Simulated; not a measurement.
# CdHOF: one candidate structure

Aim: relax CdHOF from this start, LaCuSO type (P4/nmm, No. 129), and see where it ends.

Computed with an electronic-structure code (DFT PBE, scalar-relativistic, plane waves, PAW, unless a step's input says otherwise).

3 further runs of the same task are left out: 3 set aside as unsound or not needed. Runs told in other sessions of the task aren't counted.

## 1. The structure to begin with

The structure is tetragonal, space group P4/nmm (No. 129). The conventional cell has a = 3.544 Å, b = 3.544 Å, c = 7.553 Å, α = 90.00°, β = 90.00°, γ = 90.00°. Around Cd (site symmetry -4m2) lie 4 O at 2.15 Å. Around H (site symmetry 4mm) lie 4 F at 2.09 Å. O (site symmetry 4mm) is surrounded by 4 Cd at 2.15 Å. F (site symmetry -4m2) is surrounded by 4 H at 2.09 Å.

Coordinates:

```cif
data_structure
_symmetry_space_group_name_H-M 'P4/nmm:1'
_symmetry_Int_Tables_number 129
_cell_length_a 3.5439
_cell_length_b 3.5439
_cell_length_c 7.5533
_cell_angle_alpha 90.000
_cell_angle_beta 90.000
_cell_angle_gamma 90.000
_cell_volume 94.86
loop_
_atom_site_label
_atom_site_type_symbol
_atom_site_symmetry_multiplicity
_atom_site_Wyckoff_symbol
_atom_site_fract_x
_atom_site_fract_y
_atom_site_fract_z
_atom_site_occupancy
Cd1 Cd 2 b 0.50000 0.50000 0.50000 1
H1 H 2 c 0.50000 0.00000 0.14780 1
O1 O 2 c 0.50000 0.00000 0.66100 1
F1 F 2 a 0.50000 0.50000 0.00000 1
```

This is candidate A: LaCuSO type (P4/nmm, No. 129).

## 2. Probe: one point at the start (candidate A)

File input.yaml:

```yaml
crystal:
  lattice:
    - [3.5438897082, 0.0, 0.0]
    - [0.0, 3.5438897082, 0.0]
    - [0.0, 0.0, 7.553289338]
  atoms:
    - { symbol: Cd, position: [0.5, 0.5, 0.5] }
    - { symbol: Cd, position: [0.0, 0.0, 0.5] }
    - { symbol: H, position: [0.5, 0.0, 0.1478] }
    - { symbol: H, position: [0.0, 0.5, 0.8522] }
    - { symbol: O, position: [0.5, 0.0, 0.661] }
    - { symbol: O, position: [0.0, 0.5, 0.339] }
    - { symbol: F, position: [0.5, 0.5, 0.0] }
    - { symbol: F, position: [0.0, 0.0, 0.0] }
basis:
  ecutwfc: 420
kpoints:
  mp_grid: { grid: [6, 6, 4] }
hamiltonian:
  xc: pbe
scf:
  occupations: { method: gaussian, width: 0.1 }
  lower_state_search: "off"
output:
  forces: true
  stress: true
  eigenvalues: true
```

Launch:

```
$ dft run input.yaml --threads 1 --pin off --max-ram 2560MiB --backend cpu --events-out ev --progress --plain --runs-dir out
```

Log, cut to the lines that bear on the results:

```text
Warning: RAYON_NUM_THREADS=1 ignored (pool sized by the plan → 1); use --threads N
[...]
Pseudopotentials: kind: paw
Pseudopotential: Cd, paw, valence charge 20, recommended cutoff 420 eV (normal), Cd.paw
Pseudopotential: H, paw, valence charge 1, recommended cutoff 420 eV (normal), H.paw
Pseudopotential: O, paw, valence charge 6, recommended cutoff 420 eV (normal), O.paw
Pseudopotential: F, paw, valence charge 7, recommended cutoff 420 eV (normal), F.paw
Functional definition: PBE
[...]
Crystal: 8 atoms, lattice volume = 94.863 Å³
Basis set: ecut = 420 eV, 1861 PW (Γ), exchange–correlation on 48×48×108 points (8 copies of the dense FFT grid, shifted against one another)
[...]
Entropy (-TS):   -0.007141 eV (-0.893 meV/atom)
Fermi energy:    6.121071 eV
[...]
--- Forces (eV/Å), atoms counted from 1 ---
  atom   1  Cd     0.00000000     0.00000000     0.00000000
  atom   2  Cd     0.00000000     0.00000000     0.00000000
  atom   3  H      0.00000000     0.00000000    -2.85111095
  atom   4  H      0.00000000     0.00000000     2.85111095
  atom   5  O      0.00000000     0.00000000     1.30182944
  atom   6  O      0.00000000     0.00000000    -1.30182944
  atom   7  F      0.00000000     0.00000000     0.00000000
  atom   8  F      0.00000000     0.00000000    -0.00000000
[...]
--- Stress (GPa, compression-positive) ---
       29.774016       0.000000       0.000000
        0.000000      29.774016       0.000000
        0.000000       0.000000      -2.107849
  P = ⅓ Tr σ = 19.1467 GPa (191.467 kbar)
--- Band table (eV; the first three rows and the last of 30) ---
[...]
```

It took 4.6 s on 1 thread of Intel Xeon Platinum 8488C (Sapphire Rapids), shared host; peak memory 0.45 GiB.

The probe gives pressure 19.1 GPa, largest force 2.85 eV/Å, gap on this mesh none (metal). Stress or forces are large, so a loose relaxation on a coarse mesh comes first.

(Continued in part 2 of 3.)
